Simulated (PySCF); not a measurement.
# AgF6 (-3): ligand-field states

Aim: compute the ligand-field states of AgF6 (-3).

Programs: PySCF 2.14.0, with routines of our own; each step states its level. All values are computed. Atoms count from 0.

### Step 1. The starting structure

7 atoms, charge -3, states of the metal's open shell are computed; geometry from: model geometry, bond lengths from ionic radii.

### Step 2. Ligand-field states: state-averaged CASSCF in water

What the job is given:

```
{"job": {"kind": "lf", "basis": {"metal": "x2c-TZVPall", "ligand": "x2c-SVPall"}, "nevpt": true, "solvent": "water"}, "charge": -3, "metal": "Ag", "open_shell": "d8"}
Ag     0.000000     0.000000     0.000000
F      1.449569    -0.836909     1.183568
F      0.000000     1.673818     1.183568
F     -1.449569    -0.836909     1.183568
F      1.449569     0.836909    -1.183568
F     -1.449569     0.836909    -1.183568
F     -0.000000    -1.673818    -1.183568
```

With the program's defaults for keys left out, this is: state-averaged CASSCF of the metal d shell, SC-NEVPT2 on the averaged canonical orbitals, state-interaction spin-orbit coupling.

Launch:

```console
$ OMP_NUM_THREADS=1 python lf_run.py task.json out
```

This one command runs all jobs of the session in turn.

What it wrote:

```text
basis functions 147, electrons 104, active (8e, 5o)
stage 1: DIIS on the effective Fock matrix, level shift 0.30
cycle   1  E = -5904.6008409569  dE = -5.905e+03  max|g| = 3.149e+00
cycle   2  E = -5908.5853679084  dE = -3.985e+00  max|g| = 1.349e+00
cycle   3  E = -5909.5576873010  dE = -9.723e-01  max|g| = 7.457e-01
cycle   4  E = -5909.7175748480  dE = -1.599e-01  max|g| = 5.531e-02
cycle   5  E = -5909.7215536940  dE = -3.979e-03  max|g| = 4.465e-02
cycle   6  E = -5909.7220550618  dE = -5.014e-04  max|g| = 2.748e-02
cycle   7  E = -5909.7230547125  dE = -9.997e-04  max|g| = 6.928e-03
cycle   8  E = -5909.7228225003  dE =  2.322e-04  max|g| = 8.220e-03
cycle   9  E = -5909.7227885980  dE =  3.390e-05  max|g| = 8.407e-03
cycle  10  E = -5909.7227675685  dE =  2.103e-05  max|g| = 8.580e-03
cycle  11  E = -5909.7227380776  dE =  2.949e-05  max|g| = 8.838e-03
cycle  12  E = -5909.7227148249  dE =  2.325e-05  max|g| = 9.024e-03
cycle  13  E = -5909.7226458138  dE =  6.901e-05  max|g| = 9.644e-03
cycle  14  E = -5909.7225092366  dE =  1.366e-04  max|g| = 1.068e-02
cycle  15  E = -5909.7221092531  dE =  4.000e-04  max|g| = 1.198e-02
cycle  16  E = -5909.7205844262  dE =  1.525e-03  max|g| = 1.658e-02
cycle  17  E = -5909.7145967908  dE =  5.988e-03  max|g| = 3.393e-02
stage 2: quasi-Newton rotations from the point of smallest gradient
cycle  19  E = -5909.7231908043  dE = -1.361e-04  max|g| = 8.709e-03
cycle  20  E = -5909.7232456514  dE = -5.485e-05  max|g| = 1.538e-03
cycle  21  E = -5909.7232482944  dE = -2.643e-06  max|g| = 3.663e-04
cycle  22  E = -5909.7232484975  dE = -2.031e-07  max|g| = 1.480e-04
cycle  23  E = -5909.7232485225  dE = -2.502e-08  max|g| = 4.754e-05
cycle  24  E = -5909.7232485234  dE = -9.077e-10  max|g| = 7.358e-06
converged average energy = -5909.7232485234

 mult deg   label        CASSCF/cm-1   NEVPT2/cm-1
   3   1   3A2g                0.0           0.0
   1   2   1Eg             12721.4        9862.8
   1   1   1A1g            22919.6       18821.4
   3   3   3T2g            17088.6       23189.4
   3   1   3F              25065.8       30761.4
   3   1   3F              25070.7       30771.7
   3   1   3F              25071.2       30771.9
   1   3   1T2g            29202.2       33366.2
   1   1   1G              33419.4       36731.1
   1   1   1G              33426.1       36741.8
   1   1   1G              33426.3       36742.2
   3   3   3T1g            39181.1       48826.6
   1   1   1G              50029.7       59564.7
   1   1   1G              50030.1       59565.2
   1   1   1G              50032.8       59567.6
   1   1   1G              50003.9       59614.1
   1   1   1G              50007.9       59619.3
   1   1   1A1g            71461.9       74950.3

spin-orbit levels / cm-1
      0.00  x3  3A2g 0.99
   9687.94  x1  1Eg 0.97
   9688.35  x1  1Eg 0.97
  18682.25  x1  1A1g 0.96
  22614.39  x1  3T2g 0.91 3F 0.05
  22616.27  x1  3T2g 0.91 3F 0.03 3F 0.03
  22698.00  x1  3T2g 0.96
  22699.14  x1  3T2g 0.96
  22699.18  x1  3T2g 0.96
  23723.61  x1  3T2g 0.95
  23723.74  x1  3T2g 0.95
  23724.17  x1  3T2g 0.95
  24370.05  x1  3T2g 1.00
  30550.97  x1  3F 0.32 3F 0.32 3F 0.32
  30773.44  x1  3F 0.48 3F 0.47 3T2g 0.03
  30773.48  x1  3F 0.48 3F 0.47 3T2g 0.03
  30778.82  x1  3F 0.47 3F 0.47 3T2g 0.03
  31492.09  x1  3F 0.47 3F 0.47 3T2g 0.03
  31492.34  x1  3F 0.48 3F 0.46 3T2g 0.03
  31496.56  x1  3F 0.47 3F 0.47 3T2g 0.03
  31919.36  x1  3F 0.60 3F 0.16 3F 0.15
  31925.15  x1  3F 0.46 3F 0.45 3T2g 0.06
  33500.32  x1  1T2g 0.94
  33500.52  x1  1T2g 0.94
  33501.53  x1  1T2g 0.94
  37220.93  x1  1G 0.97
  37231.26  x1  1G 0.97
  37231.61  x1  1G 0.97
  48719.89  x1  3T1g 0.97
  49183.81  x1  3T1g 0.99
```

Run time: 15 s. Hardware: 1 thread of Intel Xeon Platinum 8375C at 2.90GHz, shared host; peak memory 0.36 GiB.

Warnings kept with the result: strongly covalent, metal-shell active space is small for this complex.

Key values:

| quantity | value |
| --- | --- |
| spin-orbit constant ζ | 1682 cm⁻¹ |

Powder susceptibility:

| T (K) | χT (cm³ K/mol) | μ(eff) |
| --- | --- | --- |
| 2 | 1.201 | 3.10 |
| 5 | 1.202 | 3.10 |
| 10 | 1.202 | 3.10 |
| 20 | 1.202 | 3.10 |
| 30 | 1.203 | 3.10 |
| 50 | 1.204 | 3.10 |
| 75 | 1.205 | 3.10 |
| 100 | 1.206 | 3.11 |
| 150 | 1.208 | 3.11 |
| 200 | 1.211 | 3.11 |
| 250 | 1.213 | 3.12 |
| 300 | 1.216 | 3.12 |

### Step 3. Ligand-field states: state-averaged CASSCF (polar angle and twist at [50, 60]°) in water

What the job is given:

```
{"job": {"kind": "lf", "basis": {"metal": "x2c-TZVPall", "ligand": "x2c-SVPall"}, "nevpt": true, "solvent": "water", "reuse": true}, "charge": -3, "metal": "Ag", "open_shell": "d8"}
Ag     0.000000     0.000000     0.000000
F      1.359999    -0.785196     1.317715
F      0.000000     1.570391     1.317715
F     -1.359999    -0.785196     1.317715
F      1.359999     0.785196    -1.317715
F     -1.359999     0.785196    -1.317715
F     -0.000000    -1.570391    -1.317715
```

Method: state-averaged CASSCF of the metal d shell, SC-NEVPT2 on the averaged canonical orbitals, state-interaction spin-orbit coupling.

What it wrote:

```text
basis functions 147, electrons 104, active (8e, 5o)
start from the orbitals of the previous structure
stage 1: DIIS on the effective Fock matrix, level shift 0.30
cycle   1  E = -5909.1842285049  dE = -5.909e+03  max|g| = 5.153e+00
cycle   2  E = -5909.6746553748  dE = -4.904e-01  max|g| = 2.026e-01
cycle   3  E = -5909.7061136872  dE = -3.146e-02  max|g| = 6.801e-02
cycle   4  E = -5909.7102248188  dE = -4.111e-03  max|g| = 2.820e-02
cycle   5  E = -5909.7111879030  dE = -9.631e-04  max|g| = 1.475e-02
cycle   6  E = -5909.7112735817  dE = -8.568e-05  max|g| = 9.549e-03
cycle   7  E = -5909.7114002257  dE = -1.266e-04  max|g| = 6.045e-03
cycle   8  E = -5909.7115357864  dE = -1.356e-04  max|g| = 2.941e-03
cycle   9  E = -5909.7115854204  dE = -4.963e-05  max|g| = 2.434e-03
cycle  10  E = -5909.7115439639  dE =  4.146e-05  max|g| = 2.805e-03
cycle  11  E = -5909.7114441602  dE =  9.980e-05  max|g| = 4.701e-03
cycle  12  E = -5909.7108446811  dE =  5.995e-04  max|g| = 1.052e-02
cycle  13  E = -5909.7078204001  dE =  3.024e-03  max|g| = 2.373e-02
cycle  14  E = -5909.6941855041  dE =  1.363e-02  max|g| = 5.088e-02
cycle  15  E = -5909.6509785988  dE =  4.321e-02  max|g| = 9.319e-02
stage 2: quasi-Newton rotations from the point of smallest gradient
cycle  17  E = -5909.7115996154  dE = -1.420e-05  max|g| = 3.166e-03
cycle  18  E = -5909.7116082631  dE = -8.648e-06  max|g| = 4.141e-04
cycle  19  E = -5909.7116085418  dE = -2.787e-07  max|g| = 1.128e-04
cycle  20  E = -5909.7116085730  dE = -3.122e-08  max|g| = 2.830e-05
cycle  21  E = -5909.7116085738  dE = -7.631e-10  max|g| = 6.202e-06
converged average energy = -5909.7116085738

 mult deg   label        CASSCF/cm-1   NEVPT2/cm-1
   3   1   3A2g                0.0           0.0
   1   2   1Eg             12619.3        9769.9
   1   1   1A1g            22622.2       18700.1
   3   1   3F              16820.8       23041.9
   3   1   3F              16827.0       23046.6
   3   1   3A1g            17577.9       23878.3
   3   1   3A2g            23978.6       30145.7
   3   1   3F              25620.7       31254.1
   3   1   3F              25626.2       31262.9
   1   1   1D              28669.4       32961.5
   1   1   1D              28676.2       32967.7
   1   1   1A1g            30176.0       34294.1
   1   1   1G              33054.9       36589.7
   1   1   1G              33058.3       36598.1
   1   1   1A2g            33955.8       37388.4
   3   1   3P              37880.5       48034.5
   3   1   3P              37891.0       48045.0
   3   1   3A2g            42026.3       51592.4
   1   1   1A1g            48365.3       58226.5
   1   1   1G              49473.4       59351.7
   1   1   1G              49482.9       59362.8
   1   2   1Eg             51714.3       61408.2
   1   1   1A1g            71607.6       75348.2

spin-orbit levels / cm-1
      0.00  x1  3A2g 0.99
     21.36  x1  3A2g 0.99
     21.40  x1  3A2g 0.99
   9617.74  x1  1Eg 0.97
   9618.59  x1  1Eg 0.97
  18594.18  x1  1A1g 0.96
  22580.63  x1  3F 0.48 3F 0.47 3F 0.03
  22580.87  x1  3F 0.48 3F 0.47 3F 0.03
  22753.17  x1  3F 0.71 3A1g 0.22 3A2g 0.04
  22756.64  x1  3F 0.71 3A1g 0.22 3A2g 0.04
  23125.88  x1  3A1g 0.41 3F 0.28 3F 0.28
  23697.21  x1  3F 0.48 3F 0.47
  24037.34  x1  3A1g 0.70 3F 0.24 3A2g 0.03
  24037.90  x1  3A1g 0.70 3F 0.24 3A2g 0.03
  24596.13  x1  3A1g 0.56 3F 0.22 3F 0.22
  30304.00  x1  3A2g 0.78 3F 0.08 3F 0.08
  30556.05  x1  3A2g 0.73 3F 0.20 3A1g 0.03
  30558.63  x1  3A2g 0.73 3F 0.20 3A1g 0.03
  31417.48  x1  3F 0.49 3F 0.47
  31714.89  x1  3F 0.62 3F 0.17 3A2g 0.08
  31716.59  x1  3F 0.60 3F 0.19 1D 0.08
  31770.36  x1  3F 0.42 3F 0.38 3A2g 0.17
  32055.29  x1  3F 0.53 3F 0.28 3A2g 0.09
  32059.04  x1  3F 0.54 3F 0.27 3A2g 0.09
  33219.18  x1  1D 0.87 3F 0.08
  33224.58  x1  1D 0.87 3F 0.08
  34454.98  x1  1A1g 0.96
  37128.83  x1  1G 0.96
  37136.90  x1  1G 0.96
  37851.49  x1  1A2g 0.97
```

Wall time 11 s (1 thread of Intel Xeon Platinum 8375C at 2.90GHz, shared host); peak memory 0.38 GiB.

Warnings kept with the result: strongly covalent, metal-shell active space is small for this complex.

In short:

| quantity | value |
| --- | --- |
| spin-orbit constant ζ | 1679 cm⁻¹ |

Powder susceptibility:

| T (K) | χT (cm³ K/mol) | μ(eff) |
| --- | --- | --- |
| 2 | 0.158 | 1.12 |
| 20 | 1.044 | 2.89 |
| 100 | 1.198 | 3.10 |
| 300 | 1.212 | 3.11 |

### Step 4. Ligand-field states: state-averaged CASSCF (polar angle and twist at [59, 60]°) in water

What the job is given:

```
{"job": {"kind": "lf", "basis": {"metal": "x2c-TZVPall", "ligand": "x2c-SVPall"}, "nevpt": true, "solvent": "water", "reuse": true}, "charge": -3, "metal": "Ag", "open_shell": "d8"}
Ag     0.000000     0.000000     0.000000
F      1.521774    -0.878596     1.055828
F      0.000000     1.757193     1.055828
F     -1.521774    -0.878596     1.055828
F      1.521774     0.878596    -1.055828
F     -1.521774     0.878596    -1.055828
F     -0.000000    -1.757193    -1.055828
```

Level: state-averaged CASSCF of the metal d shell, SC-NEVPT2 on the averaged canonical orbitals, state-interaction spin-orbit coupling.

What it wrote:

```text
basis functions 147, electrons 104, active (8e, 5o)
start from the orbitals of the previous structure
stage 1: DIIS on the effective Fock matrix, level shift 0.30
cycle   1  E = -5908.0879033109  dE = -5.908e+03  max|g| = 1.023e+01
cycle   2  E = -5909.5905768967  dE = -1.503e+00  max|g| = 3.503e-01
cycle   3  E = -5909.6947269369  dE = -1.042e-01  max|g| = 1.143e-01
cycle   4  E = -5909.7084869824  dE = -1.376e-02  max|g| = 5.807e-02
cycle   5  E = -5909.7122582302  dE = -3.771e-03  max|g| = 3.282e-02
cycle   6  E = -5909.7134120698  dE = -1.154e-03  max|g| = 1.930e-02
cycle   7  E = -5909.7136839365  dE = -2.719e-04  max|g| = 1.449e-02
cycle   8  E = -5909.7139736412  dE = -2.897e-04  max|g| = 1.067e-02
cycle   9  E = -5909.7145639314  dE = -5.903e-04  max|g| = 6.010e-03
cycle  10  E = -5909.7146203479  dE = -5.642e-05  max|g| = 5.813e-03
cycle  11  E = -5909.7146696840  dE = -4.934e-05  max|g| = 5.085e-03
cycle  12  E = -5909.7145409189  dE =  1.288e-04  max|g| = 6.582e-03
cycle  13  E = -5909.7141754811  dE =  3.654e-04  max|g| = 9.710e-03
cycle  14  E = -5909.7121895503  dE =  1.986e-03  max|g| = 1.960e-02
cycle  15  E = -5909.7033741844  dE =  8.815e-03  max|g| = 4.202e-02
stage 2: quasi-Newton rotations from the point of smallest gradient
cycle  17  E = -5909.7148157988  dE = -1.461e-04  max|g| = 2.324e-03
cycle  18  E = -5909.7148373072  dE = -2.151e-05  max|g| = 3.310e-03
cycle  19  E = -5909.7148456462  dE = -8.339e-06  max|g| = 3.115e-04
cycle  20  E = -5909.7148457899  dE = -1.437e-07  max|g| = 6.194e-05
cycle  21  E = -5909.7148458010  dE = -1.108e-08  max|g| = 2.243e-05
cycle  22  E = -5909.7148458022  dE = -1.241e-09  max|g| = 7.452e-06
converged average energy = -5909.7148458022

 mult deg   label        CASSCF/cm-1   NEVPT2/cm-1
   3   1   3A2g                0.0           0.0
   1   2   1Eg             12626.8        9780.3
   1   1   1A1g            22578.5       18772.0
   3   1   3A1g            16769.4       22932.5
   3   2   3Eg             17235.9       23472.9
   3   1   3F              24454.8       30454.5
   3   1   3F              24457.7       30459.8
   3   1   3A2g            26217.9       31483.5
   1   1   1A1g            28733.7       32748.4
   1   2   1Eg             29449.4       33701.6
   1   1   1A2g            32950.9       36410.1
   1   1   1G              33516.3       36981.7
   1   1   1G              33520.6       36988.0
   3   1   3A2g            36766.7       47200.0
   3   2   3Eg             40499.6       50141.5
   1   2   1Eg             48994.7       58793.4
   1   2   1Eg             50683.2       60396.0
   1   1   1A1g            51374.8       61007.5
   1   1   1A1g            71557.7       75228.8

spin-orbit levels / cm-1
      0.00  x2  3A2g 0.99
      0.92  x1  3A2g 0.99
   9614.77  x1  1Eg 0.97
   9615.15  x1  1Eg 0.97
  18649.57  x1  1A1g 0.96
  22511.48  x1  3A1g 0.73 3Eg 0.23
  22654.58  x1  3A1g 0.59 3Eg 0.34
  22655.94  x1  3A1g 0.59 3Eg 0.34
  22954.54  x1  3Eg 0.89 3A1g 0.06 3F 0.03
  22955.45  x1  3Eg 0.89 3A1g 0.06 3F 0.03
  23816.08  x1  3Eg 0.65 3A1g 0.30
  23816.61  x1  3Eg 0.65 3A1g 0.30
  23919.81  x1  3Eg 0.94
  24489.35  x1  3Eg 0.75 3A1g 0.25
  30282.12  x1  3F 0.44 3F 0.43 1A1g 0.03
  30390.15  x1  3F 0.47 3F 0.47
  30864.67  x1  3F 0.82 3A2g 0.11 3Eg 0.04
  30869.24  x1  3F 0.82 3A2g 0.11 3Eg 0.04
  31443.78  x1  3F 0.41 3F 0.41 3A2g 0.11
  31444.42  x1  3F 0.41 3F 0.41 3A2g 0.11
  31927.05  x1  3A2g 0.90 1A1g 0.04
  32045.59  x1  3A2g 0.73 3F 0.16 3F 0.04
  32046.67  x1  3A2g 0.73 3F 0.16 3F 0.04
  33008.39  x1  1A1g 0.88 3A2g 0.04
  33868.82  x1  1Eg 0.94
  33869.18  x1  1Eg 0.94
  36924.85  x1  1A2g 0.97
  37471.98  x1  1G 0.97
  37478.06  x1  1G 0.97
  47694.37  x1  3A2g 0.92 3Eg 0.04
```

It took 13 s on 1 thread of Intel Xeon Platinum 8375C at 2.90GHz, shared host; peak memory 0.38 GiB.

Warnings kept with the result: strongly covalent, metal-shell active space is small for this complex.

From this job:

| quantity | value |
| --- | --- |
| spin-orbit constant ζ | 1680 cm⁻¹ |

Powder susceptibility:

| T (K) | χT (cm³ K/mol) | μ(eff) |
| --- | --- | --- |
| 2 | 1.177 | 3.07 |
| 20 | 1.200 | 3.10 |
| 100 | 1.203 | 3.10 |
| 300 | 1.213 | 3.11 |

### Step 5. Ligand-field states: state-averaged CASSCF (polar angle and twist at [54.7356, 45]°) in water

What the job is given:

```
{"job": {"kind": "lf", "basis": {"metal": "x2c-TZVPall", "ligand": "x2c-SVPall"}, "nevpt": true, "solvent": "water", "reuse": true}, "charge": -3, "metal": "Ag", "open_shell": "d8"}
Ag     0.000000     0.000000     0.000000
F      1.546406    -0.640542     1.183568
F     -0.218477     1.659498     1.183568
F     -1.327929    -1.018956     1.183568
F      1.546406     0.640542    -1.183568
F     -1.327929     1.018956    -1.183568
F     -0.218477    -1.659498    -1.183568
```

Method: state-averaged CASSCF of the metal d shell, SC-NEVPT2 on the averaged canonical orbitals, state-interaction spin-orbit coupling.

What it wrote:

```text
basis functions 147, electrons 104, active (8e, 5o)
start from the orbitals of the previous structure
stage 1: DIIS on the effective Fock matrix, level shift 0.30
cycle   1  E = -5908.4899444981  dE = -5.908e+03  max|g| = 5.095e+00
cycle   2  E = -5909.6197824395  dE = -1.130e+00  max|g| = 3.181e-01
cycle   3  E = -5909.7029839308  dE = -8.320e-02  max|g| = 9.667e-02
cycle   4  E = -5909.7138594842  dE = -1.088e-02  max|g| = 3.448e-02
cycle   5  E = -5909.7163980161  dE = -2.539e-03  max|g| = 1.816e-02
cycle   6  E = -5909.7168860921  dE = -4.881e-04  max|g| = 1.025e-02
cycle   7  E = -5909.7172656712  dE = -3.796e-04  max|g| = 5.389e-03
cycle   8  E = -5909.7172908449  dE = -2.517e-05  max|g| = 3.137e-03
cycle   9  E = -5909.7173501292  dE = -5.928e-05  max|g| = 2.061e-03
cycle  10  E = -5909.7173673149  dE = -1.719e-05  max|g| = 1.220e-03
cycle  11  E = -5909.7173762577  dE = -8.943e-06  max|g| = 7.121e-04
cycle  12  E = -5909.7173752633  dE =  9.944e-07  max|g| = 7.953e-04
cycle  13  E = -5909.7173716840  dE =  3.579e-06  max|g| = 1.069e-03
cycle  14  E = -5909.7173622187  dE =  9.465e-06  max|g| = 1.567e-03
cycle  15  E = -5909.7173081785  dE =  5.404e-05  max|g| = 3.204e-03
cycle  16  E = -5909.7170569946  dE =  2.512e-04  max|g| = 6.821e-03
cycle  17  E = -5909.7158859200  dE =  1.171e-03  max|g| = 1.474e-02
cycle  18  E = -5909.7106120599  dE =  5.274e-03  max|g| = 3.134e-02
cycle  19  E = -5909.6904920344  dE =  2.012e-02  max|g| = 5.731e-02
stage 2: quasi-Newton rotations from the point of smallest gradient
cycle  21  E = -5909.7173796906  dE = -3.433e-06  max|g| = 7.592e-04
cycle  22  E = -5909.7173805517  dE = -8.611e-07  max|g| = 3.663e-04
cycle  23  E = -5909.7173806630  dE = -1.113e-07  max|g| = 3.307e-05
cycle  24  E = -5909.7173806658  dE = -2.762e-09  max|g| = 8.699e-06
converged average energy = -5909.7173806658

 mult deg   label        CASSCF/cm-1   NEVPT2/cm-1
   3   1   3A2                 0.0           0.0
   1   2   1E              12675.5        9807.6
   1   1   1A1             22708.4       18698.4
   3   1   3A1             16211.0       21951.2
   3   2   3E              16459.0       22379.9
   3   1   3A2             23583.7       29058.0
   3   2   3E              24511.1       30139.0
   1   1   1A1             28345.6       32152.2
   1   2   1E              28497.3       32425.0
   1   1   1A2             32609.2       35439.0
   1   2   1E              32755.0       35929.1
   3   1   3A2             37850.1       46724.1
   3   1   3P              37749.2       47028.6
   3   1   3P              37753.4       47033.1
   1   2   1E              48133.8       56998.1
   1   1   1G              48579.5       57847.8
   1   1   1G              48583.6       57851.9
   1   1   1A1             48768.4       58065.9
   1   1   1A1             69848.3       72828.0

spin-orbit levels / cm-1
      0.00  x1  3A2 0.99
      2.19  x2  3A2 0.99
   9621.40  x1  1E 0.97
   9621.49  x1  1E 0.97
  18545.26  x1  1A1 0.96
  21579.28  x1  3A1 0.64 3E 0.28 3A2 0.05
  21579.66  x1  3A1 0.64 3E 0.28 3A2 0.05
  21662.08  x1  3A1 0.77 3E 0.20
  21834.63  x1  3E 0.95 3E 0.04
  21835.02  x1  3E 0.95 3E 0.04
  22723.21  x1  3E 0.66 3A1 0.29
  22723.47  x1  3E 0.66 3A1 0.29
  22979.88  x1  3E 0.95
  23458.17  x1  3E 0.79 3A1 0.21
  29287.78  x1  3A2 0.74 3E 0.20 1A1 0.03
  29424.54  x1  3A2 0.79 3E 0.15
  29424.78  x1  3A2 0.79 3E 0.15
  30059.97  x1  3E 0.94
  30434.60  x1  3E 0.75 3A2 0.20
  30742.44  x1  3E 0.83 3A2 0.09
  30743.21  x1  3E 0.83 3A2 0.09
  31170.32  x1  3E 0.87 3A2 0.05 3E 0.05
  31171.20  x1  3E 0.87 3A2 0.05 3E 0.05
  32265.67  x1  1A1 0.95
  32553.89  x1  1E 0.93 3E 0.03
  32554.14  x1  1E 0.93 3E 0.03
  35956.53  x1  1A2 0.96
  36418.25  x1  1E 0.97
  36418.74  x1  1E 0.97
  46873.07  x1  3A2 0.51 3P 0.23 3P 0.23
```

Run time: 13 s. Hardware: 1 thread of Intel Xeon Platinum 8375C at 2.90GHz, shared host; peak memory 0.38 GiB.

Warnings kept with the result: strongly covalent, metal-shell active space is small for this complex.

In short:

| quantity | value |
| --- | --- |
| spin-orbit constant ζ | 1674 cm⁻¹ |

Powder susceptibility:

| T (K) | χT (cm³ K/mol) | μ(eff) |
| --- | --- | --- |
| 2 | 1.038 | 2.88 |
| 20 | 1.207 | 3.11 |
| 100 | 1.213 | 3.11 |
| 300 | 1.223 | 3.13 |

(Part 1 of 2 ends here.)
